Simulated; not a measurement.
Task: a short molecular-dynamics run of C3H5B, SMILES C#CBC, with the program, Python API. Give the script and its output. Level of theory (for the species named): BLYP, 6-31G basis, multiplicity 1.

Input file `c3h5b.xyz`:
```text
9

C     0.26230    1.47630   -1.83980
C     0.35480    0.88830   -0.83530
B     0.50950    0.08990    0.44720
C    -0.42790   -1.02530    0.86650
H     0.08860    2.06720   -2.76250
H     1.46880    0.32540    1.15790
H     0.04750   -2.00910    0.95400
H    -1.26690   -1.09600    0.10140
H    -0.94820   -0.76280    1.89330
```

Script `md_c3h5b.py`:
```python
"""Molecular dynamics of one C3H5B molecule."""

import warnings

import dft as az
import numpy as np

BASIS_SET = "6-31G"
XC = "BLYP"
N_STEPS = 40
TEMPERATURE_K = 300


def main() -> None:
    warnings.simplefilter("ignore", az.DeckWarning)

    c3h5b = az.Crystal.molecule_from_extxyz("c3h5b.xyz")

    model = c3h5b.calculation()
    model = model.basis(gaussian=BASIS_SET)
    model = model.functional(XC)
    symbols = [site.symbol for site in c3h5b.cartesian_sites]
    start = np.array([site.position_ang for site in c3h5b.cartesian_sites], dtype=float)
    data = model.relax(force_tolerance=0.02).run().report
    end = np.array(data["positions_ang"])
    minimum = az.Crystal.molecule()
    for symbol, place in zip(symbols, end):
        minimum = minimum.atom(symbol, place.tolist())

    # dynamics from the relaxed geometry
    model = minimum.calculation()
    model = model.basis(gaussian=BASIS_SET)
    model = model.functional(XC)
    model = model.md("nvt_langevin", timestep=1.0, steps=N_STEPS, temperature=TEMPERATURE_K, initial_velocities="maxwell_boltzmann", seed=8, friction=0.02)
    frames = []
    res = model.session().plan().execute(on_event=lambda e: frames.append(e["data"]) if e["event"] == "md_step" else None)
    print("t (fs)   E_pot (eV)      E_kin (eV)   T (K)   d(0-1) (A)")
    for f in frames[::2]:
        xyz = np.array(f["positions_ang"])
        print(f"{f['time_fs']:6.2f} {f['lagrangian_ev']:14.5f} {f['e_kin_ev']:10.5f} {f['temperature_k']:8.1f} {np.linalg.norm(xyz[0] - xyz[1]):9.4f}")
    print("mean temperature", round(float(np.mean([f["temperature_k"] for f in frames])), 1), "K")
    symbols = [site.symbol for site in c3h5b.cartesian_sites]
    with open("last_frame.xyz", "w") as handle:
        handle.write(f"{len(symbols)}\nt = {frames[-1]['time_fs']} fs\n")
        handle.writelines("{:2s} {:10.5f} {:10.5f} {:10.5f}\n".format(s, *xyz) for s, xyz in zip(symbols, frames[-1]["positions_ang"]))


if __name__ == "__main__":
    main()
```

```console
$ python md_c3h5b.py
t (fs)   E_pot (eV)      E_kin (eV)   T (K)   d(0-1) (A)
  0.00    -3864.27132    0.31022    266.7    1.2340
  2.00    -3864.23290    0.35382    304.1    1.2289
  4.00    -3864.19473    0.34107    293.2    1.2288
  6.00    -3864.15846    0.27306    234.7    1.2302
  8.00    -3864.09085    0.18699    160.7    1.2356
 10.00    -3864.08828    0.16373    140.7    1.2395
 12.00    -3864.09652    0.19340    166.2    1.2412
 14.00    -3864.08812    0.20209    173.7    1.2449
 16.00    -3864.12978    0.21738    186.9    1.2426
 18.00    -3864.16639    0.28047    241.1    1.2376
 20.00    -3864.12747    0.22738    195.5    1.2323
 22.00    -3864.11968    0.24800    213.2    1.2281
 24.00    -3864.06909    0.27274    234.4    1.2276
 26.00    -3864.06213    0.26587    228.5    1.2369
 28.00    -3864.06191    0.27780    238.8    1.2490
 30.00    -3864.06800    0.29003    249.3    1.2558
 32.00    -3864.05497    0.25222    216.8    1.2536
 34.00    -3864.01865    0.20517    176.4    1.2432
 36.00    -3864.01222    0.19935    171.4    1.2335
 38.00    -3864.08662    0.27858    239.5    1.2266
 40.00    -3864.14914    0.32104    276.0    1.2209
mean temperature 219.4 K
```

File `last_frame.xyz` afterwards:
```text
9
t = 40.0 fs
C     0.03824    1.49895   -1.89007
C     0.24452    0.87364   -0.86191
B     0.38200    0.23104    0.48140
C    -0.36370   -1.09914    0.87038
H    -0.30214    1.94124   -2.79668
H     1.19819    0.64324    1.27419
H     0.37361   -1.87833    0.71217
H    -1.22402   -1.43141    0.27251
H    -0.64621   -1.20278    1.96490
```

Caveats:
- Total energies depend on the basis set; only differences at equal settings carry meaning.
- The trajectory is only some femtoseconds long, so its temperature is not equilibrated; where the script doesn't relax first, it starts from a rough generated geometry.
- The printed temperature counts all 3N degrees of freedom under Langevin dynamics, so the first row lies under the target.
- With hydrogen a step over 0.5 fs is long.
- Run time: 100 s on 1 thread of Intel(R) Xeon(R) Platinum 8259CL CPU @ 2.50GHz (Skylake/Cascade Lake) (shared host), peak memory 0.19 GiB.
